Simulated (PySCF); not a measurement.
# C₅H₇BCl₂: runs on many settings, part 2 of 2

PySCF 2.14.0. Atoms count from 0. The steps go on from the part before.

### Step 6. J couplings: OLYP/6-31G

The job: settings as JSON, then the geometry in Å.

```
{"job": {"kind": "j", "xc": "OLYP", "basis": "6-31G", "scf": {"max_cycle": 68}}, "charge": 0, "multiplicity": 1}
Cl     3.354088     0.160846     0.498611
B      2.014743     0.490902     0.397107
Cl     1.671449     1.822930     0.526982
C      1.175970    -0.383174     0.198913
C      0.120006    -0.229287     0.105229
C     -0.798489    -0.976632    -0.085194
C     -1.562914    -0.011169    -0.047488
C     -0.597395     0.729094     0.146782
H      1.454104    -1.202019     0.127019
H     -0.912998    -1.567926     0.544562
H     -0.764149    -1.395486    -0.848518
H     -1.987018     0.139682    -0.791673
H     -2.135876    -0.033097     0.606447
H     -0.443262     1.316211    -0.477854
H     -0.591790     1.145517     0.911751
```

Level: OLYP/6-31G indirect spin-spin coupling, non-relativistic, gas phase.

Output:

```text
final grid: 128344 points
cycle   1  E = -1138.1786744274  dE =  6.202e+00  |g| = 1.118e+00  |ddm| = 7.236e+00
cycle   2  E = -1137.8637700757  dE =  3.149e-01  |g| = 1.579e+00  |ddm| = 9.675e+00
cycle   3  E = -1138.5022452965  dE = -6.385e-01  |g| = 2.115e-01  |ddm| = 8.346e+00
cycle   4  E = -1138.5121496387  dE = -9.904e-03  |g| = 9.591e-02  |ddm| = 7.181e-01
cycle   5  E = -1138.5144661667  dE = -2.317e-03  |g| = 2.670e-02  |ddm| = 3.182e-01
cycle   6  E = -1138.5146503661  dE = -1.842e-04  |g| = 3.339e-03  |ddm| = 9.931e-02
cycle   7  E = -1138.5146528014  dE = -2.435e-06  |g| = 7.956e-04  |ddm| = 1.112e-02
cycle   8  E = -1138.5146529571  dE = -1.557e-07  |g| = 1.269e-04  |ddm| = 2.840e-03
cycle   9  E = -1138.5146529614  dE = -4.291e-09  |g| = 3.706e-05  |ddm| = 6.857e-04
cycle  10  E = -1138.5146529618  dE = -3.674e-10  |g| = 9.369e-06  |ddm| = 1.110e-04
converged SCF energy = -1138.5146529618

Indirect spin-spin couplings (Hz)
  i      j    bonds     total        FC       PSO       DSO        SD
  1 B    3 C    1     22.421    23.887    -2.783     0.939     0.379
  1 B    4 C    2      3.365     2.314     0.532     0.183     0.336
  1 B    5 C    3     12.026    11.658     0.336    -0.082     0.115
  1 B    6 C    4     -0.318    -0.329     0.105    -0.097     0.002
  1 B    7 C    3     11.437    11.297    -0.019     0.123     0.035
  1 B    8 H    2      3.684     3.844    -0.482     0.267     0.056
  1 B    9 H    4      0.199     0.226     0.279    -0.316     0.010
  1 B   10 H    4      0.197     0.224     0.279    -0.316     0.010
  1 B   13 H    4      0.164     0.056    -0.244     0.362    -0.010
  1 B   14 H    4      0.156     0.050    -0.245     0.361    -0.010
  3 C    4 C    1     60.765    69.088    -9.018     0.695         -
  3 C    5 C    2      1.540     2.161    -0.580    -0.042         -
  3 C    6 C    3      6.262     6.500    -0.067    -0.171         -
  3 C    7 C    2      4.642     5.165    -0.489    -0.033         -
  3 C    8 H    1    103.626   100.712    -0.202     3.116         -
  3 C    9 H    3      3.811     4.184    -0.199    -0.174         -
  3 C   10 H    3      3.809     4.181    -0.199    -0.174         -
  3 C   11 H    4      0.155     0.612     0.239    -0.696         -
  3 C   12 H    4      0.156     0.613     0.239    -0.696         -
  3 C   13 H    3      2.767     3.057    -0.124    -0.167         -
  3 C   14 H    3      2.761     3.052    -0.124    -0.167         -
  4 C    5 C    1     38.795    39.834    -1.675     0.636         -
  4 C    6 C    2    -13.586   -13.324    -0.423     0.160         -
  4 C    7 C    1     38.255    39.558    -1.974     0.671         -
  4 C    8 H    2     -4.213    -1.231    -2.824    -0.159         -
  4 C    9 H    2     -2.831    -2.827    -0.000    -0.004         -
  4 C   10 H    2     -2.843    -2.839     0.000    -0.004         -
  4 C   11 H    3      3.063     3.769    -0.111    -0.595         -
  4 C   12 H    3      3.044     3.750    -0.111    -0.595         -
  4 C   13 H    2     -3.298    -3.372    -0.057     0.131         -
  4 C   14 H    2     -3.288    -3.360    -0.057     0.130         -
  5 C    6 C    1     40.806    39.334     0.962     0.509         -
  5 C    7 C    2    -10.205   -10.132    -0.160     0.087         -
  5 C    8 H    3     16.953    17.079    -0.309     0.183         -
  5 C    9 H    1    131.274   127.456     0.967     2.851         -
  5 C   10 H    1    131.279   127.461     0.967     2.851         -
  5 C   11 H    2     -1.613    -1.846     0.547    -0.314         -
  5 C   12 H    2     -1.620    -1.854     0.547    -0.313         -
  5 C   13 H    3      3.941     4.446     0.234    -0.738         -
  5 C   14 H    3      3.966     4.471     0.234    -0.739         -
  6 C    7 C    1     41.201    39.790     0.885     0.527         -
  6 C    8 H    4     -0.701    -0.295     0.254    -0.661         -
  6 C    9 H    2     -1.596    -1.843     0.599    -0.353         -
  6 C   10 H    2     -1.593    -1.840     0.600    -0.352         -
  6 C   11 H    1    126.105   122.514     0.874     2.717         -
  6 C   12 H    1    126.138   122.547     0.873     2.717         -
  6 C   13 H    2     -1.116    -1.383     0.534    -0.266         -
  6 C   14 H    2     -1.117    -1.384     0.533    -0.266         -
  7 C    8 H    3      9.078     9.916     0.020    -0.858         -
  7 C    9 H    3      2.962     3.483     0.240    -0.760         -
  7 C   10 H    3      2.967     3.488     0.240    -0.760         -
  7 C   11 H    2     -1.375    -1.661     0.540    -0.253         -
  7 C   12 H    2     -1.368    -1.654     0.540    -0.253         -
  7 C   13 H    1    132.314   128.377     0.815     3.122         -
  7 C   14 H    1    132.244   128.309     0.814     3.122         -
  8 H    9 H    4     -1.725    -2.045    -0.604     0.925         -
  8 H   10 H    4     -1.736    -2.057    -0.606     0.927         -
  8 H   11 H    5     -1.338     0.127     1.042    -2.507         -
  8 H   12 H    5     -1.337     0.128     1.043    -2.508         -
  8 H   13 H    4     -4.828    -2.837     1.116    -3.107         -
  8 H   14 H    4     -4.838    -2.844     1.117    -3.110         -
  9 H   10 H    2    -26.961   -25.448     2.121    -3.634         -
  9 H   11 H    3      2.677     5.590     1.788    -4.701         -
  9 H   12 H    3     15.162    15.065    -0.338     0.436         -
  9 H   13 H    4    -11.643    -8.796     1.969    -4.817         -
  9 H   14 H    4      0.271     1.613     0.731    -2.073         -
 10 H   11 H    3     15.150    15.053    -0.338     0.435         -
 10 H   12 H    3      2.690     5.603     1.789    -4.702         -
 10 H   13 H    4      0.257     1.596     0.729    -2.067         -
 10 H   14 H    4    -11.650    -8.803     1.969    -4.817         -
 11 H   12 H    2    -17.869   -15.930     2.138    -4.077         -
 11 H   13 H    3     15.767    15.446    -0.416     0.737         -
 11 H   14 H    3      2.772     5.464     1.734    -4.427         -
 12 H   13 H    3      2.787     5.482     1.736    -4.431         -
 12 H   14 H    3     15.767    15.446    -0.416     0.736         -
 13 H   14 H    2    -24.803   -24.167     1.935    -2.570         -
```

Wall time 15 s (1 thread of Arm Neoverse V2, shared host).

A normal end doesn't make this result sound: all coordinates were scaled by 0.8. Its HOMO lies at -5.86 eV, against -7.67 eV in step 2 (PBE0/def2-SVPD), a different level, so the two don't compare directly.

### Step 7. Summary of results

What follows sums up all 2 parts.

```
                                                                   quantity                                            value
                             largest coupling of the table (PBE0/def2-SVPD)                          1J(C,H) C3–H8, 181.6 Hz
                                           lowest singlet (wB97X-D/pcseg-1)                      5.45 eV (228 nm), f = 0.467
                                                             lowest triplet                                          3.59 eV
                                 13C shifts against TMS (B3LYP/aug-cc-pVDZ)               185.9, 123.2, 37.5, 35.3, 18.0 ppm
 1H shifts against TMS (B3LYP/aug-cc-pVDZ, means over atoms taken as alike)                       6.26, 3.48, 3.18, 2.29 ppm
shieldings of Cl, B (B3LYP/aug-cc-pVDZ, a mean where the table joins atoms)                           Cl0 738.9, B1 58.5 ppm
                                              property runs in this session  5, of which 1 failed and 1 gave unsound results
```

What this shows: Single values in the summary come from the first sound run of each kind (PBE0/def2-SVPD; wB97X-D/pcseg-1; B3LYP/aug-cc-pVDZ), which need not be the best level. Of the pairs tabulated at PBE0/def2-SVPD, C3–H8 couples most strongly (181.6 Hz; Fermi contact 180.2 Hz). Couplings across rotatable bonds belong to this one conformer; where others are populated, the observed values are averages. The first singlet state (HOMO→LUMO 0.98) lies at 5.45 eV and is bright. The lowest triplet lies 1.86 eV below the lowest singlet (triplets in Tamm-Dancoff, singlets in full TDDFT). At B3LYP/aug-cc-pVDZ: The largest span, 378 ppm, is at Cl0, Cl2, where the paramagnetic term is -405 ppm. Couplings from bases without tight functions are rough.
